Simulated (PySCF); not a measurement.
# C3H4AlFO2: core binding energies at several levels of theory, part 3 of 4

PySCF 2.14.0. Atoms count from 0.

### Step 8. X-ray photoelectron lines: SCAN, X2C

What the job is given:

```
{"job": {"kind": "xps", "basis": "pcX-1"}, "charge": 0, "multiplicity": 1}
F     -2.543085    -0.125823     1.269359
Al    -1.769820    -0.071802    -0.212075
O     -0.453864    -1.371687    -0.189720
C      0.784558    -1.190445     0.015336
C      1.410279     0.049134     0.161836
C      0.686299     1.239805     0.063352
O     -0.562000     1.330266    -0.138212
H     -2.619021    -0.080077    -1.533973
H      1.400390    -2.104519     0.068050
H      2.485655     0.089137     0.331726
H      1.227439     2.197091     0.155389
```

Level: delta-SCF UKS SCAN, pcX-1 on the ionised atom, pcseg-1 elsewhere, spin-free X2C.

The program printed:

```text
ground state, core basis on atom 0 (F), 132 functions
  cycle   1  E = -609.81305159  |g| = 1.05e+00
  cycle   2  E = -609.10346594  |g| = 2.22e+00
  cycle   3  E = -609.98116300  |g| = 2.66e-01
  cycle   4  E = -609.99695278  |g| = 1.23e-01
  cycle   5  E = -610.00002273  |g| = 5.00e-02
  cycle   6  E = -610.00038065  |g| = 1.25e-02
  cycle   7  E = -610.00040732  |g| = 5.61e-03
  cycle   8  E = -610.00041681  |g| = 1.20e-03
  cycle   9  E = -610.00041620  |g| = 8.90e-04
  cycle  10  E = -610.00041633  |g| = 2.05e-04
  E(ground) = -610.04127187 Eh
hole in F 1s of atom 0
  cycle   1  E = -583.73154950  |g| = 2.57e+00
  cycle   2  E = -583.79612826  |g| = 2.01e+00
  cycle   3  E = -584.58413561  |g| = 2.28e-01
  cycle   4  E = -584.59352673  |g| = 8.23e-02
  cycle   5  E = -584.59621642  |g| = 4.64e-02
  cycle   6  E = -584.59707358  |g| = 1.36e-02
  cycle   7  E = -584.59714904  |g| = 2.80e-03
  cycle   8  E = -584.59714886  |g| = 1.57e-03
  cycle   9  E = -584.59715235  |g| = 7.79e-04
  cycle  10  E = -584.59715190  |g| = 3.94e-04
  E(ion) = -584.64497004 Eh   <S^2> = 0.7558   hole on atom = 1.000   binding energy = 691.069 eV
ground state, core basis on atom 1 (Al), 144 functions
  cycle   1  E = -610.08303032  |g| = 1.62e-01
  cycle   2  E = -610.08227994  |g| = 9.62e-02
  cycle   3  E = -610.08240735  |g| = 8.41e-02
  cycle   4  E = -610.08353003  |g| = 1.59e-02
  cycle   5  E = -610.08355669  |g| = 8.61e-03
  cycle   6  E = -610.08357080  |g| = 3.22e-04
  E(ground) = -610.08432663 Eh
hole in Al 1s of atom 1
  cycle   1  E = -551.48399002  |g| = 3.97e+00
  cycle   2  E = -551.91604451  |g| = 1.85e+00
  cycle   3  E = -552.29439956  |g| = 6.35e-01
  cycle   4  E = -552.40598648  |g| = 4.09e-01
  cycle   5  E = -552.45747123  |g| = 1.21e-01
  cycle   6  E = -552.46329566  |g| = 3.02e-02
  cycle   7  E = -552.46350775  |g| = 1.89e-02
  cycle   8  E = -552.46365252  |g| = 4.79e-03
  cycle   9  E = -552.46366496  |g| = 1.12e-03
  cycle  10  E = -552.46366304  |g| = 1.18e-03
  cycle  11  E = -552.46366482  |g| = 1.93e-04
  E(ion) = -552.46745757 Eh   <S^2> = 0.7516   hole on atom = 1.000   binding energy = 1567.835 eV
hole in Al 2p of atom 1
  cycle   1  E = -606.82907621  |g| = 1.07e+00
  cycle   2  E = -606.88723227  |g| = 8.30e-01
  cycle   3  E = -607.05527093  |g| = 2.96e-01
  cycle   4  E = -607.08496859  |g| = 1.08e-01
  cycle   5  E = -607.08808643  |g| = 4.68e-02
  cycle   6  E = -607.08884099  |g| = 1.75e-02
  cycle   7  E = -607.08895516  |g| = 5.74e-03
  cycle   8  E = -607.08896964  |g| = 1.52e-03
  cycle   9  E = -607.08897084  |g| = 6.18e-04
  cycle  10  E = -607.08897060  |g| = 2.37e-04
  E(ion) = -607.09736398 Eh   <S^2> = 0.7515   hole on atom = 1.004   binding energy = 81.279 eV
  2p3/2 = 81.270 eV   2p1/2 = 81.738 eV
ground state, core basis on atom 2 (O), 132 functions
  cycle   1  E = -610.00846337  |g| = 3.12e-02
  cycle   2  E = -610.00806880  |g| = 4.94e-02
  cycle   3  E = -610.00854078  |g| = 1.57e-02
  cycle   4  E = -610.00858498  |g| = 6.13e-03
  cycle   5  E = -610.00859078  |g| = 2.29e-03
  cycle   6  E = -610.00859303  |g| = 5.75e-04
  cycle   7  E = -610.00859480  |g| = 1.54e-04
  E(ground) = -610.04345214 Eh
hole in O 1s of atom 2
  cycle   1  E = -589.36072512  |g| = 2.22e+00
  cycle   2  E = -588.57684292  |g| = 2.31e+00
  cycle   3  E = -589.92440055  |g| = 6.96e-01
  cycle   4  E = -589.93877281  |g| = 6.64e-01
  cycle   5  E = -590.18358522  |g| = 1.23e-01
  cycle   6  E = -590.18541783  |g| = 1.08e-01
  cycle   7  E = -590.19008439  |g| = 2.04e-02
  cycle   8  E = -590.19025651  |g| = 8.68e-03
  cycle   9  E = -590.19029479  |g| = 4.01e-03
  cycle  10  E = -590.19031119  |g| = 2.12e-03
  cycle  11  E = -590.19032894  |g| = 1.69e-03
  cycle  12  E = -590.19034804  |g| = 1.36e-03
  cycle  13  E = -590.19036202  |g| = 6.70e-04
  cycle  14  E = -590.19036624  |g| = 2.70e-04
  E(ion) = -590.22692860 Eh   <S^2> = 0.7737   hole on atom = 1.000   binding energy = 539.235 eV
ground state, core basis on atom 3 (C), 132 functions
  cycle   1  E = -610.00401917  |g| = 3.74e-02
  cycle   2  E = -610.00289240  |g| = 7.27e-02
  cycle   3  E = -610.00421444  |g| = 1.78e-02
  cycle   4  E = -610.00429656  |g| = 5.39e-03
  cycle   5  E = -610.00430191  |g| = 2.41e-03
  cycle   6  E = -610.00430070  |g| = 5.24e-04
  cycle   7  E = -610.00430069  |g| = 2.11e-04
  E(ground) = -610.04166226 Eh
hole in C 1s of atom 3
  cycle   1  E = -598.63146065  |g| = 1.50e+00
  cycle   2  E = -596.49898904  |g| = 2.28e+00
  cycle   3  E = -599.01340403  |g| = 5.83e-01
  cycle   4  E = -599.09171604  |g| = 5.04e-01
  cycle   5  E = -599.16882256  |g| = 2.64e-01
  cycle   6  E = -599.17657256  |g| = 2.24e-01
  cycle   7  E = -599.20085324  |g| = 5.75e-02
  cycle   8  E = -599.20242696  |g| = 2.21e-02
  cycle   9  E = -599.20283185  |g| = 1.36e-02
  cycle  10  E = -599.20310791  |g| = 1.14e-02
  cycle  11  E = -599.20343224  |g| = 6.29e-03
  cycle  12  E = -599.20356383  |g| = 2.41e-03
  cycle  13  E = -599.20357532  |g| = 1.41e-03
  cycle  14  E = -599.20357855  |g| = 8.05e-04
  cycle  15  E = -599.20357733  |g| = 1.97e-04
  E(ion) = -599.24005677 Eh   <S^2> = 0.9509   hole on atom = 1.000   binding energy = 293.927 eV
ground state, core basis on atom 4 (C), 132 functions
  cycle   1  E = -610.00533701  |g| = 4.79e-02
  cycle   2  E = -610.00441739  |g| = 7.36e-02
  cycle   3  E = -610.00578012  |g| = 1.39e-02
  cycle   4  E = -610.00582042  |g| = 8.91e-03
  cycle   5  E = -610.00583886  |g| = 2.25e-03
  cycle   6  E = -610.00583946  |g| = 5.20e-04
  cycle   7  E = -610.00584016  |g| = 1.08e-04
  E(ground) = -610.04376099 Eh
hole in C 1s of atom 4
  cycle   1  E = -598.73055750  |g| = 1.51e+00
  cycle   2  E = -596.56712961  |g| = 2.20e+00
  cycle   3  E = -599.03919442  |g| = 6.91e-01
  cycle   4  E = -599.22760289  |g| = 4.26e-01
  cycle   5  E = -599.29019678  |g| = 1.61e-01
  cycle   6  E = -599.29825642  |g| = 7.05e-02
  cycle   7  E = -599.29999509  |g| = 2.08e-02
  cycle   8  E = -599.30014424  |g| = 4.86e-03
  cycle   9  E = -599.30015627  |g| = 1.82e-03
  cycle  10  E = -599.30015867  |g| = 2.14e-03
  cycle  11  E = -599.30015953  |g| = 4.83e-04
  E(ion) = -599.33796273 Eh   <S^2> = 0.7691   hole on atom = 1.000   binding energy = 291.320 eV
```

Run time: 35 s. Hardware: 1 thread of Arm Neoverse V1, shared host; peak memory 0.47 GiB.

Binding energies by hole, beside the orbital energy of the ground state; the difference holds orbital relaxation and, for a density functional, its self-interaction error:

| hole | stands for | environment | ΔSCF (eV; 2p as the shell's mean) | −ε (eV) | ⟨S²⟩ |
| --- | --- | --- | --- | --- | --- |
| F1s on F0 | F0 | fluorine bonded to Al | 691.07 | 664.3 | 0.756 |
| Al1s on Al1 | Al1 | aluminium bonded to F, 2 O, H, in a 6-membered ring | 1567.83 | 1518.5 | 0.752 |
| Al2p on Al1 | Al1 | aluminium bonded to F, 2 O, H, in a 6-membered ring | 81.43 | 71.0 | 0.752 |
| O1s on O2 | O2, O6 | oxygen bonded to C, Al, in a 6-membered ring | 539.24 | 517.8 | 0.774 |
| C1s on C3 | C3, C5 | alkene carbon bearing oxygen | 293.93 (doubtful) | 277.1 | 0.951 |
| C1s on C4 | C4 | β carbon of an enol-ether or enamine type C=C | 291.32 | 274.4 | 0.769 |

Each hole run stands for the others of its class of like atoms.

Doubtful: the ion did not converge, its hole moved, or its ⟨S²⟩ is well above 0.75.

With the spin-orbit splitting: Al1 2p3/2 81.27, 2p1/2 81.74 eV. The table gives each 2p level as the mean over the whole 2p shell (two parts 2p3/2, one part 2p1/2), which differs a little from the single hole in the log.

### Step 9. Core-electron binding energies: SCAN, X2C

Settings changed since step 8:

```diff
@@ -1,2 +1,2 @@
-{"job": {"kind": "xps", "basis": "pcX-1"}, "charge": 0, "multiplicity": 1}
+{"job": {"kind": "xps", "basis": "def2-TZVP"}, "charge": 0, "multiplicity": 1}
 F     -2.543085    -0.125823     1.269359
```

Method: delta-SCF UKS SCAN, def2-TZVP on the ionised atom, pcseg-1 elsewhere, spin-free X2C.

The program printed:

```text
ground state, core basis on atom 0 (F), 139 functions
  cycle   1  E = -609.86961249  |g| = 1.04e+00
  cycle   2  E = -609.10788609  |g| = 2.28e+00
  cycle   3  E = -610.04378175  |g| = 2.46e-01
  cycle   4  E = -610.05748418  |g| = 1.21e-01
  cycle   5  E = -610.06058429  |g| = 5.26e-02
  cycle   6  E = -610.06101553  |g| = 1.12e-02
  cycle   7  E = -610.06103755  |g| = 5.01e-03
  cycle   8  E = -610.06104479  |g| = 1.02e-03
  cycle   9  E = -610.06104551  |g| = 8.69e-04
  cycle  10  E = -610.06104408  |g| = 1.86e-04
  E(ground) = -610.10200405 Eh
hole in F 1s of atom 0
  cycle   1  E = -583.77692399  |g| = 2.46e+00
  cycle   2  E = -583.87453933  |g| = 1.77e+00
  cycle   3  E = -584.61436032  |g| = 2.63e-01
  cycle   4  E = -584.63040596  |g| = 8.58e-02
  cycle   5  E = -584.63320794  |g| = 5.03e-02
  cycle   6  E = -584.63422001  |g| = 1.36e-02
  cycle   7  E = -584.63429468  |g| = 2.50e-03
  cycle   8  E = -584.63429728  |g| = 1.65e-03
  cycle   9  E = -584.63429926  |g| = 7.58e-04
  cycle  10  E = -584.63429888  |g| = 3.85e-04
  E(ion) = -584.68316746 Eh   <S^2> = 0.7558   hole on atom = 1.000   binding energy = 691.682 eV
ground state, core basis on atom 1 (Al), 141 functions
  cycle   1  E = -610.05047262  |g| = 1.28e-01
  cycle   2  E = -610.04500391  |g| = 2.24e-01
  cycle   3  E = -610.05292539  |g| = 1.44e-02
  cycle   4  E = -610.05294418  |g| = 6.68e-03
  cycle   5  E = -610.05295393  |g| = 1.63e-03
  cycle   6  E = -610.05295319  |g| = 3.30e-04
  E(ground) = -610.05495140 Eh
hole in Al 1s of atom 1
  cycle   1  E = -551.44088884  |g| = 2.90e+00
  cycle   2  E = -551.84162380  |g| = 1.55e+00
  cycle   3  E = -552.20563696  |g| = 5.48e-01
  cycle   4  E = -552.31851617  |g| = 2.26e-01
  cycle   5  E = -552.33158310  |g| = 9.95e-02
  cycle   6  E = -552.33535526  |g| = 2.61e-02
  cycle   7  E = -552.33562361  |g| = 8.67e-03
  cycle   8  E = -552.33565431  |g| = 2.37e-03
  cycle   9  E = -552.33565715  |g| = 8.60e-04
  cycle  10  E = -552.33565686  |g| = 6.36e-04
  cycle  11  E = -552.33565575  |g| = 1.41e-04
  E(ion) = -552.34048976 Eh   <S^2> = 0.7514   hole on atom = 1.000   binding energy = 1570.490 eV
hole in Al 2p of atom 1
  cycle   1  E = -606.79864568  |g| = 1.06e+00
  cycle   2  E = -606.85549036  |g| = 7.79e-01
  cycle   3  E = -607.01744400  |g| = 3.08e-01
  cycle   4  E = -607.05213531  |g| = 9.45e-02
  cycle   5  E = -607.05476928  |g| = 3.61e-02
  cycle   6  E = -607.05519536  |g| = 1.50e-02
  cycle   7  E = -607.05528547  |g| = 4.37e-03
  cycle   8  E = -607.05529360  |g| = 1.18e-03
  cycle   9  E = -607.05529246  |g| = 7.55e-04
  cycle  10  E = -607.05529367  |g| = 2.08e-04
  E(ion) = -607.06472698 Eh   <S^2> = 0.7515   hole on atom = 1.004   binding energy = 81.368 eV
  2p3/2 = 81.353 eV   2p1/2 = 81.816 eV
ground state, core basis on atom 2 (O), 139 functions
  cycle   1  E = -610.04881823  |g| = 7.53e-02
  cycle   2  E = -610.04367756  |g| = 1.75e-01
  cycle   3  E = -610.04974045  |g| = 2.08e-02
  cycle   4  E = -610.04982803  |g| = 7.98e-03
  cycle   5  E = -610.04983984  |g| = 2.79e-03
  cycle   6  E = -610.04984177  |g| = 9.05e-04
  cycle   7  E = -610.04984014  |g| = 2.24e-04
  E(ground) = -610.08522470 Eh
hole in O 1s of atom 2
  cycle   1  E = -589.39826869  |g| = 2.14e+00
  cycle   2  E = -588.64243957  |g| = 2.10e+00
  cycle   3  E = -589.90345460  |g| = 7.50e-01
  cycle   4  E = -589.99643914  |g| = 6.18e-01
  cycle   5  E = -590.20355161  |g| = 1.37e-01
  cycle   6  E = -590.20716070  |g| = 1.07e-01
  cycle   7  E = -590.21177048  |g| = 2.06e-02
  cycle   8  E = -590.21195090  |g| = 9.04e-03
  cycle   9  E = -590.21199214  |g| = 4.16e-03
  cycle  10  E = -590.21200799  |g| = 2.13e-03
  cycle  11  E = -590.21202437  |g| = 1.66e-03
  cycle  12  E = -590.21204027  |g| = 1.31e-03
  cycle  13  E = -590.21205355  |g| = 6.13e-04
  cycle  14  E = -590.21205516  |g| = 2.66e-04
  E(ion) = -590.24904432 Eh   <S^2> = 0.7728   hole on atom = 1.000   binding energy = 539.770 eV
ground state, core basis on atom 3 (C), 139 functions
  cycle   1  E = -610.02509883  |g| = 9.87e-02
  cycle   2  E = -610.01650738  |g| = 2.25e-01
  cycle   3  E = -610.02678473  |g| = 1.97e-02
  cycle   4  E = -610.02688856  |g| = 8.04e-03
  cycle   5  E = -610.02690344  |g| = 2.52e-03
  cycle   6  E = -610.02690540  |g| = 1.04e-03
  cycle   7  E = -610.02690505  |g| = 2.50e-04
  E(ground) = -610.06462461 Eh
hole in C 1s of atom 3
  cycle   1  E = -598.65578661  |g| = 1.47e+00
  cycle   2  E = -596.53012616  |g| = 2.15e+00
  cycle   3  E = -598.98356718  |g| = 6.39e-01
  cycle   4  E = -599.13488483  |g| = 4.33e-01
  cycle   5  E = -599.18806827  |g| = 2.42e-01
  cycle   6  E = -599.20662150  |g| = 1.19e-01
  cycle   7  E = -599.21067915  |g| = 6.92e-02
  cycle   8  E = -599.21304018  |g| = 1.84e-02
  cycle   9  E = -599.21337443  |g| = 1.48e-02
  cycle  10  E = -599.21363786  |g| = 1.12e-02
  cycle  11  E = -599.21402212  |g| = 6.82e-03
  cycle  12  E = -599.21415980  |g| = 2.71e-03
  cycle  13  E = -599.21418356  |g| = 1.64e-03
  cycle  14  E = -599.21418588  |g| = 8.19e-04
  cycle  15  E = -599.21418510  |g| = 3.03e-04
  E(ion) = -599.25054412 Eh   <S^2> = 0.9465   hole on atom = 1.000   binding energy = 294.266 eV
ground state, core basis on atom 4 (C), 139 functions
  cycle   1  E = -610.02476999  |g| = 2.65e-02
  cycle   2  E = -610.02455716  |g| = 4.10e-02
  cycle   3  E = -610.02491561  |g| = 7.82e-03
  cycle   4  E = -610.02492116  |g| = 4.98e-03
  cycle   5  E = -610.02493195  |g| = 9.58e-04
  cycle   6  E = -610.02492929  |g| = 4.74e-04
  E(ground) = -610.06336096 Eh
hole in C 1s of atom 4
  cycle   1  E = -598.74898574  |g| = 1.48e+00
  cycle   2  E = -596.56440396  |g| = 2.11e+00
  cycle   3  E = -599.02086859  |g| = 7.18e-01
  cycle   4  E = -599.23561148  |g| = 4.15e-01
  cycle   5  E = -599.29688969  |g| = 1.52e-01
  cycle   6  E = -599.30368060  |g| = 7.14e-02
  cycle   7  E = -599.30549808  |g| = 2.08e-02
  cycle   8  E = -599.30564733  |g| = 5.17e-03
  cycle   9  E = -599.30566165  |g| = 1.71e-03
  cycle  10  E = -599.30566406  |g| = 1.87e-03
  cycle  11  E = -599.30566666  |g| = 7.25e-04
  cycle  12  E = -599.30566553  |g| = 1.51e-04
  E(ion) = -599.34353935 Eh   <S^2> = 0.7689   hole on atom = 1.000   binding energy = 291.701 eV
```

It took 38 s on 1 thread of Arm Neoverse V1, shared host; peak memory 0.48 GiB.

Binding energies by hole, beside the orbital energy of the ground state; the difference holds orbital relaxation and, for a density functional, its self-interaction error:

| hole | stands for | environment | ΔSCF (eV; 2p as the shell's mean) | −ε (eV) | ⟨S²⟩ |
| --- | --- | --- | --- | --- | --- |
| F1s on F0 | F0 | fluorine bonded to Al | 691.68 | 664.8 | 0.756 |
| Al1s on Al1 | Al1 | aluminium bonded to F, 2 O, H, in a 6-membered ring | 1570.49 | 1519.2 | 0.751 |
| Al2p on Al1 | Al1 | aluminium bonded to F, 2 O, H, in a 6-membered ring | 81.51 | 71.0 | 0.752 |
| O1s on O2 | O2, O6 | oxygen bonded to C, Al, in a 6-membered ring | 539.77 | 517.9 | 0.773 |
| C1s on C3 | C3, C5 | alkene carbon bearing oxygen | 294.27 (doubtful) | 277.0 | 0.947 |
| C1s on C4 | C4 | β carbon of an enol-ether or enamine type C=C | 291.70 | 274.5 | 0.769 |

Each hole run stands for the others of its class of like atoms.

Doubtful: the ion did not converge, its hole moved, or its ⟨S²⟩ is well above 0.75.

With the spin-orbit splitting: Al1 2p3/2 81.35, 2p1/2 81.82 eV. The table gives each 2p level as the mean over the whole 2p shell (two parts 2p3/2, one part 2p1/2), which differs a little from the single hole in the log.

(Continued in part 4 of 4.)
